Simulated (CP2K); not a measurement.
# CH4FSSn (SMILES [CH3][Sn]([F])[SH]): AM1

Aim: the vertical ionisation energy of CH4FSSn at AM1, from 2 runs. 

The results are computed with CP2K 2026.2.

## Step 1: The molecule

CH4FSSn: 8 atoms, total charge 0, spin state doublet. SMILES: `[CH3][Sn]([F])[SH]`. Geometry: relaxed at PBE0-D4/def2-TZVP. This is one conformer, not always the lowest.

Bond lengths: C1–Sn2 2.168 Å, Sn2–F3 1.941 Å, Sn2–S4 2.424 Å, C1–H5 1.088 Å, C1–H6 1.089 Å, C1–H7 1.091 Å, S4–H8 1.345 Å. Angles: C1–Sn2–F3 103.8°, C1–Sn2–S4 109.4°, F3–Sn2–S4 101.7°, Sn2–C1–H5 109.6°, Sn2–C1–H6 109.0°, Sn2–C1–H7 105.6°, Sn2–S4–H8 90.9°, H5–C1–H6 110.8°, H5–C1–H7 110.8°, H6–C1–H7 110.9°.

## Step 2: The energy at AM1

Input file calc.inp:

```
&GLOBAL
  PROJECT calc
  RUN_TYPE ENERGY
  PRINT_LEVEL MEDIUM
&END
&FORCE_EVAL
  METHOD Quickstep
  &DFT
    MULTIPLICITY 2
    UKS T
    ! Quickstep
    &QS
      METHOD AM1
      EPS_DEFAULT 1.0E-10
      &SE
        &COULOMB
          CUTOFF [angstrom] 50
          RC_RANGE [angstrom] 0
        &END
        &EXCHANGE
          CUTOFF [angstrom] 50
          RC_RANGE [angstrom] 0
        &END
      &END
    &END
    &POISSON
      PERIODIC NONE
      POISSON_SOLVER ANALYTIC
    &END
    &SCF
      SCF_GUESS ATOMIC
      EPS_SCF 1.0E-06
      MAX_SCF 100
      ADDED_MOS 4
      &DIAGONALIZATION
        ALGORITHM STANDARD
      &END
      &MIXING
        METHOD DIRECT_P_MIXING
        ALPHA 0.4
      &END
    &END
    &PRINT
      &MOMENTS
        PERIODIC F
        REFERENCE COM
        MAX_MOMENT 1
      &END
      &MO ON
        ENERGIES T
        OCCUPATION_NUMBERS T
        NDIGITS 6
        &EACH
          QS_SCF 0
        &END
        ADD_LAST NUMERIC
      &END
      &HIRSHFELD OFF
      &END
    &END
  &END
  ! structure
  &SUBSYS
    ! vacuum box
    &CELL
      ABC 14.6 17 15.9
      PERIODIC NONE
    &END
    &COORD
      C      0.587900     1.174700    -0.623700
      Sn    -0.909800     0.006200     0.421700
      F     -0.136000    -0.268900     2.180400
      S     -0.931500    -2.250500    -0.464200
      H      0.550800     2.206800    -0.281200
      H      0.398800     1.116500    -1.694800
      H      1.545400     0.717400    -0.372000
      H     -1.013300    -2.759300     0.777800
    &END
    &TOPOLOGY
      &CENTER_COORDINATES
      &END
    &END
  &END
&END
```

Run with:

```sh
$ OMP_NUM_THREADS=1 cp2k.psmp calc.inp > calc.out
```

The log of the run, cut to the lines that bear on the results:

```text
CP2K| version string:                                       CP2K version 2026.2
[...]
 GLOBAL| Method name                                                        CP2K
[...]
 GLOBAL| Run type                                                         ENERGY
[...]
                             - Atoms:                                          8
[...]
                             - Spherical basis functions:                     20
[...]
 Number of electrons:                                                         13
[...]
     1 P_Mix/Diag. 0.40E+00    0.0     0.45379812       -30.5242000694 -3.05E+01
[...]
    21 DIIS/Diag.  0.19E-06    0.0     0.00000056       -34.7552350156 -5.39E-12
  *** SCF run converged in    21 steps ***
  Core-core repulsion energy [eV]:                           1244.29101664226710
  Core Hamiltonian energy [eV]:                             -1566.81804033343769
  Two-electron integral energy [eV]:                        -1246.42203468722641
  Electronic energy [eV]:                                   -2190.02905767705079
  Total energy [eV]:                                         -945.73804103478415
  Atomic reference energy [eV]:                               944.39036094219728
  Heat of formation [kcal/mol]:                               -31.07824369951904
[...]
 SE_DIPOLE| Moment [Debye]          1.53962617      -2.88004767      -0.02360510
 SE_DIPOLE| Derivative [a.u.]       0.00000000       0.00000000       0.00000000
 ENERGY| Total FORCE_EVAL ( QS ) energy [hartree]            -34.755235015617131
[...]
```

It took 0.51 s on 1 thread of Arm Neoverse N1, shared host; peak memory 0.14 GiB.

## Step 3: The singlet cation, same level

Input file mol.inp:

```
&GLOBAL
  PROJECT mol
  RUN_TYPE ENERGY
  PRINT_LEVEL MEDIUM
&END

&FORCE_EVAL
  METHOD Quickstep
  &DFT
    CHARGE 1
    ! Quickstep
    &QS
      METHOD AM1
      EPS_DEFAULT 1.0E-10
      &SE
        &COULOMB
          CUTOFF [angstrom] 50
          RC_RANGE [angstrom] 0
        &END
        &EXCHANGE
          CUTOFF [angstrom] 50
          RC_RANGE [angstrom] 0
        &END
      &END
    &END
    ! isolated system
    &POISSON
      PERIODIC NONE
      POISSON_SOLVER ANALYTIC
    &END
    &SCF
      SCF_GUESS ATOMIC
      EPS_SCF 1.0E-06
      MAX_SCF 50
      &OT
        MINIMIZER CG
        PRECONDITIONER FULL_ALL
      &END
      &OUTER_SCF
        EPS_SCF 1.0E-06
        MAX_SCF 8
      &END
    &END
    ! extra output
    &PRINT
      &MOMENTS
        PERIODIC F
        REFERENCE COM
        MAX_MOMENT 1
      &END
      &MO_CUBES
        NLUMO 1
        NHOMO -1
        WRITE_CUBE F
      &END
      &HIRSHFELD OFF
      &END
    &END
  &END
  ! structure
  &SUBSYS
    &CELL
      ABC 14.6 17 15.9
      PERIODIC NONE
    &END
    &COORD
      C      0.587900     1.174700    -0.623700
      Sn    -0.909800     0.006200     0.421700
      F     -0.136000    -0.268900     2.180400
      S     -0.931500    -2.250500    -0.464200
      H      0.550800     2.206800    -0.281200
      H      0.398800     1.116500    -1.694800
      H      1.545400     0.717400    -0.372000
      H     -1.013300    -2.759300     0.777800
    &END
    &TOPOLOGY
      &CENTER_COORDINATES
      &END
    &END
  &END
&END
```

Run with:

```sh
$ OMP_NUM_THREADS=1 cp2k.psmp -i mol.inp -o mol.out
```

The log of the run, cut to the lines that bear on the results:

```text
CP2K| version string:                                       CP2K version 2026.2
[...]
 GLOBAL| Method name                                                        CP2K
[...]
 GLOBAL| Run type                                                         ENERGY
[...]
                             - Atoms:                                          8
[...]
                             - Spherical basis functions:                     20
[...]
 Number of electrons:                                                         24
[...]
     1 OT CG       0.15E+00    0.0     0.34923757       -31.4542742881 -3.15E+01
[...]
    30 OT CG       0.10E+00    0.0     0.00000059       -34.4178892771 -1.34E-11
  *** SCF run converged in    30 steps ***
  Core-core repulsion energy [eV]:                           1244.29101664226710
  Core Hamiltonian energy [eV]:                             -1524.07658884055149
  Two-electron integral energy [eV]:                        -1313.54564890652705
  Electronic energy [eV]:                                   -2180.84941329381536
  Total energy [eV]:                                         -936.55839665154815
  Atomic reference energy [eV]:                               944.39036094219728
  Heat of formation [kcal/mol]:                               180.60940145188960
[...]
 SE_DIPOLE| Moment [Debye]          1.06375154      -2.17907641       1.67470773
 SE_DIPOLE| Derivative [a.u.]       0.00000000       0.00000000       0.00000000
 *** WARNING in qs_scf_post_se.F:140 :: Printing of MO cube files not ***
 *** implemented for Semi-Empirical method.                           ***
 ENERGY| Total FORCE_EVAL ( QS ) energy [hartree]            -34.417889277097323
[...]
```

It took 0.87 s on 1 thread of Arm Neoverse N1, shared host; peak memory 0.14 GiB.

## Step 4: What came out

Level: AM1.

```
                                           quantity           value
                      doublet CH4FSSn: total energy    -34.75524 Eh
                     doublet CH4FSSn: dipole moment          3.27 D
doublet CH4FSSn: HOMO energy (highest over α and β)        -9.39 eV
 doublet CH4FSSn: LUMO energy (lowest over α and β)        -2.30 eV
                 doublet CH4FSSn: heat of formation  -31.1 kcal/mol
                       singlet cation: total energy    -34.41789 Eh
                  singlet cation: heat of formation  180.6 kcal/mol
 vertical ionisation energy (to the singlet cation)        9.180 eV
```

Removing an electron at fixed nuclei costs 9.18 eV (212 kcal/mol). Only the singlet of the ionised species was computed; a triplet could lie lower.
